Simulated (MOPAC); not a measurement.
# CHClF4Si (SMILES F[SiH](Cl)C(F)(F)F): PM3

What is the adiabatic ionisation energy of CHClF4Si at PM3? 

Program for the calculation: MOPAC 23.2.5.

3 further runs of the same task are left out: 3 set aside as unsound or not needed.

**1. The system as given**

CHClF4Si has 8 atoms, charge 0, and is taken as a singlet. SMILES: `F[SiH](Cl)C(F)(F)F`. All atoms were displaced at random from a relaxed shape. The run starts from this shape.

Bond lengths: F1–Si2 1.581 Å, Si2–Cl3 2.013 Å, Si2–C4 1.929 Å, C4–F5 1.342 Å, C4–F6 1.334 Å, C4–F7 1.355 Å, Si2–H8 1.483 Å. Some angles: F1–Si2–Cl3 110.3°, F1–Si2–C4 106.0°, Cl3–Si2–C4 109.0°, Si2–C4–F5 110.8°, Si2–C4–F6 112.3°, Si2–C4–F7 110.4°, F5–C4–F6 107.8°, F5–C4–F7 107.5°, F6–C4–F7 107.9°, F1–Si2–H8 109.6°.

**2. A geometry optimisation at PM3**

File job.mop:

```
PM3 MULLIK GNORM=0.02 CYCLES=300 EF PRECISE DISP AUX(PRECISION=9) THREADS=1
PM3 optimise

F     -0.911865    -1.824460     0.301797
Si     0.311262    -0.899001    -0.082189
Cl     1.784299    -1.091950     1.275666
C     -0.355781     0.910006    -0.030812
F     -1.366814     1.069377    -0.898914
F     -0.801061     1.251527     1.179221
F      0.621245     1.782617    -0.377801
H      0.805836    -1.262430    -1.431851
```

Command:

```bash
$ mopac job.mop
```

job.out:

```text
MOPAC v23.2.5
PM3 CALCULATION RESULTS
[...]
 *  GNORM      - EXIT WHEN GRADIENT NORM DROPS BELOW 0.020
[...]
           Empirical Formula: C H F4 Si Cl  =     8 atoms
      MOLECULAR POINT GROUP   :   C1
[...]
 CYCLE:     1 TIME:   0.000 TIME LEFT:  2.00D  GRAD.:    67.482 HEAT: -280.6955
[...]
 CYCLE:    28 TIME:   0.000 TIME LEFT:  2.00D  GRAD.:     0.018 HEAT: -285.0711
[...]
     SCF FIELD WAS ACHIEVED
[...]
                              SUM =       -285.07113 KCAL/MOL = FINAL HEAT OF FORMATION
          TOTAL ENERGY            =      -2288.62073 EV
          ELECTRONIC ENERGY       =      -6257.21061 EV
          CORE-CORE REPULSION     =       3968.58988 EV
          COSMO AREA              =        139.64 SQUARE ANGSTROMS
          COSMO VOLUME            =        134.64 CUBIC ANGSTROMS
          GRADIENT NORM           =          0.01816          =       0.00642 PER ATOM
          IONIZATION POTENTIAL    =         10.901548 EV
          HOMO LUMO ENERGIES (EV) =        -10.902 -1.353
          NO. OF FILLED LEVELS    =         22
          MOLECULAR WEIGHT        =        152.5510         POINT GROUP:  C1
[...]
                             CARTESIAN COORDINATES
   1    F       -0.874755554    -1.870328171     0.361794664
   2   Si        0.328829217    -0.965023290    -0.104018024
   3   Cl        1.814175113    -1.182271205     1.303370843
   4    C       -0.349475317     0.923412141    -0.051225197
   5    F       -1.373507797     1.140803887    -0.908871630
   6    F       -0.836456490     1.325308432     1.143138800
   7    F        0.554623341     1.873736843    -0.375628059
   8    H        0.825009033    -1.251411414    -1.480499662
           Empirical Formula: C H F4 Si Cl  =     8 atoms
      MOLECULAR POINT GROUP   :   C1
[...]
              NET ATOMIC CHARGES AND DIPOLE CONTRIBUTIONS
  ATOM NO.   TYPE          CHARGE      No. of ELECS.   s-Pop       p-Pop
    1          F          -0.259274        7.2593     1.58528     5.67400
    2         Si           1.011330        2.9887     0.92186     2.06681
    3         Cl          -0.275643        7.2756     1.97058     5.30506
    4          C           0.081163        3.9188     1.27597     2.64287
    5          F          -0.150277        7.1503     1.77679     5.37348
    6          F          -0.144934        7.1449     1.77503     5.36990
    7          F          -0.145706        7.1457     1.77475     5.37096
    8          H          -0.116660        1.1167     1.11666
 DIPOLE           X         Y         Z       TOTAL
 POINT-CHG.     0.872    -2.789    -1.749     3.406
 HYBRID        -0.483     0.509    -0.047     0.703
 SUM            0.389    -2.281    -1.796     2.929
[...]
 * JOB ENDED NORMALLY *
[...]
```

It took 0.06 s on 1 thread of Intel Xeon 6975P-C (Granite Rapids), shared host.

The path in brief:

```tsv
step	energy from the first frame kept (eV)	largest force (eV/Å)
0	0.0000	1.6809
2	-0.1222	1.8536
4	-0.1678	0.4202
6	-0.1776	0.3259
8	-0.1842	0.2096
10	-0.1879	0.0592
12	-0.1890	0.0398
14	-0.1892	0.0259
16	-0.1896	0.0366
18	-0.1897	0.0107
20	-0.1897	0.0059
22	-0.1897	0.0023
24	-0.1897	0.0013
26	-0.1897	0.0006
27	-0.1897	0.0004
```

After the run. Bond lengths: F1–Si2 1.576 Å, Si2–Cl3 2.058 Å, Si2–C4 2.007 Å, C4–F5 1.353 Å, C4–F6 1.351 Å, C4–F7 1.351 Å, Si2–H8 1.491 Å. Some angles: F1–Si2–Cl3 106.8°, F1–Si2–C4 105.9°, Cl3–Si2–C4 109.0°, Si2–C4–F5 113.0°, Si2–C4–F6 115.1°, Si2–C4–F7 115.4°, F5–C4–F6 103.9°, F5–C4–F7 104.0°, F6–C4–F7 104.1°, F1–Si2–H8 114.6°.

**3. The doublet cation: a geometry optimisation at PM3**

File mol.mop:

```
PM3 GNORM=0.05 CYCLES=300 UHF DOUBLET CHARGE=1 DISP THREADS=1 AUX(PRECISION=6)
CHClF4Si

F     -0.874756 +1    -1.870328 +1     0.361795 +1
Si     0.328829 +1    -0.965023 +1    -0.104018 +1
Cl     1.814175 +1    -1.182271 +1     1.303371 +1
C     -0.349475 +1     0.923412 +1    -0.051225 +1
F     -1.373508 +1     1.140804 +1    -0.908872 +1
F     -0.836456 +1     1.325308 +1     1.143139 +1
F      0.554623 +1     1.873737 +1    -0.375628 +1
H      0.825009 +1    -1.251411 +1    -1.480500 +1
```

Command:

```bash
$ mopac mol.mop
```

mol.out:

```text
MOPAC v23.2.5
PM3 CALCULATION RESULTS
[...]
 *  GNORM      - EXIT WHEN GRADIENT NORM DROPS BELOW 0.050
[...]
           Empirical Formula: C H F4 Si Cl  =     8 atoms
      MOLECULAR POINT GROUP   :   C1
[...]
 CYCLE:     1 TIME:   0.023 TIME LEFT:  2.00D  GRAD.:    61.220 HEAT: -36.94687
[...]
 CYCLE:    98 TIME:   0.000 TIME LEFT:  2.00D  GRAD.:     0.044 HEAT: -68.18264
[...]
     SCF FIELD WAS ACHIEVED
[...]
                              SUM =        -68.18262 KCAL/MOL = FINAL HEAT OF FORMATION
          TOTAL ENERGY            =      -2279.21555 EV
          ELECTRONIC ENERGY       =      -6020.51821 EV
          CORE-CORE REPULSION     =       3741.30266 EV
          COSMO AREA              =        152.08 SQUARE ANGSTROMS
          COSMO VOLUME            =        141.96 CUBIC ANGSTROMS
          GRADIENT NORM           =          0.04433          =       0.01567 PER ATOM
          IONIZATION POTENTIAL    =         14.953812 EV
          ALPHA SOMO LUMO (EV)    =        -14.954 -6.550
          BETA  SOMO LUMO (EV)    =        -15.942 -6.550
          NO. OF ALPHA ELECTRONS  =         22
          NO. OF BETA  ELECTRONS  =         21
          MOLECULAR WEIGHT        =        152.5510         POINT GROUP:  C1
[...]
                             CARTESIAN COORDINATES
   1    F       -0.839396359    -2.000364237     0.491753047
   2   Si        0.658355949    -1.818982534     0.182004545
   3   Cl        1.710540051    -1.306447147     1.705511832
   4    C       -0.543754344     1.751781288    -0.595226796
   5    F       -1.845661285     1.857934999    -0.633047828
   6    F       -0.136810043     0.585738083    -0.096576452
   7    F        0.096730067     2.769442051    -0.083726507
   8    H        1.217614251    -2.093491380    -1.144164761
           Empirical Formula: C H F4 Si Cl  =     8 atoms
      MOLECULAR POINT GROUP   :   C1
[...]
              NET ATOMIC CHARGES AND DIPOLE CONTRIBUTIONS
  ATOM NO.   TYPE          CHARGE      No. of ELECS.   s-Pop       p-Pop
    1          F          -0.222348        7.2223     1.58976     5.63259
    2         Si           1.383758        2.6162     0.92709     1.68915
    3         Cl          -0.115768        7.1158     1.96368     5.15209
    4          C           0.269887        3.7301     1.29151     2.43860
    5          F          -0.047245        7.0472     1.74459     5.30266
    6          F          -0.118644        7.1186     1.73636     5.38228
    7          F          -0.046589        7.0466     1.74447     5.30211
    8          H          -0.103052        1.1031     1.10305
 DIPOLE           X         Y         Z       TOTAL
 POINT-CHG.     2.794    -6.746    -1.863     7.536
 HYBRID        -0.468    -0.092     0.285     0.555
 SUM            2.326    -6.838    -1.578     7.393
[...]
                    (S**2)  =    0.753431
[...]
 * JOB ENDED NORMALLY *
[...]
```

It took 0.18 s on 1 thread of Intel Xeon 6975P-C (Granite Rapids), shared host.

Step by step:

```tsv
step	energy from the first frame kept (eV)	largest force (eV/Å)
0	0.0000	1.8213
4	-0.6250	2.3035
8	-0.9353	2.5746
12	-1.0066	0.0946
16	-1.0216	0.1208
20	-1.0556	0.4268
24	-1.0644	0.0528
28	-1.0690	0.1126
32	-1.0762	0.2000
36	-1.1051	0.5194
40	-1.1373	0.6576
44	-1.1784	0.3832
48	-1.2532	0.6131
52	-1.2956	0.3583
56	-1.3130	0.5166
60	-1.3242	0.3921
64	-1.3320	0.1380
68	-1.3473	0.2487
72	-1.3504	0.0384
76	-1.3509	0.0439
80	-1.3537	0.1789
84	-1.3544	0.0302
88	-1.3545	0.0281
92	-1.3545	0.0074
96	-1.3545	0.0104
97	-1.3545	0.0013
```

After the run. Bond lengths: F1–Si2 1.540 Å, Si2–Cl3 1.921 Å, C4–F5 1.307 Å, C4–F6 1.332 Å, C4–F7 1.307 Å, Si2–H8 1.465 Å. Angles: F1–Si2–Cl3 113.9°, F5–C4–F6 112.7°, F5–C4–F7 115.9°, F6–C4–F7 112.7°, F1–Si2–H8 122.1°, Cl3–Si2–H8 124.0°.

**4. What came out**

Level: PM3.

| quantity | value |
| --- | --- |
| run 1, PM3: total energy at the end | -84.10526 Eh |
| run 1, PM3: dipole moment | 2.93 D |
| run 1, PM3: HOMO energy | -10.90 eV |
| run 1, PM3: LUMO energy | -1.35 eV |
| run 1, PM3: HOMO–LUMO gap | 9.55 eV |
| run 1, PM3: heat of formation | -285.1 kcal/mol |
| doublet cation: total energy at the end | -83.75963 Eh |
| doublet cation: HOMO energy (over α and β) | -14.95 eV |
| doublet cation: LUMO energy (over α and β) | -6.55 eV |
| doublet cation: heat of formation | -68.2 kcal/mol |
| doublet cation: ⟨S²⟩ | 0.753 |
| adiabatic ionisation energy (to the doublet cation, no zero-point term) | 9.405 eV |

In words: The adiabatic ionisation energy (to the doublet cation, no zero-point term) is 9.41 eV (217 kcal/mol). The second species lost a bond as it relaxed, so this leads to another structure. The optimisation (run 1, PM3) took 27 steps and changed the energy by -0.190 eV. The optimisation (doublet cation) took 97 steps and changed the energy by -1.355 eV. Bonds broke or formed on the way.
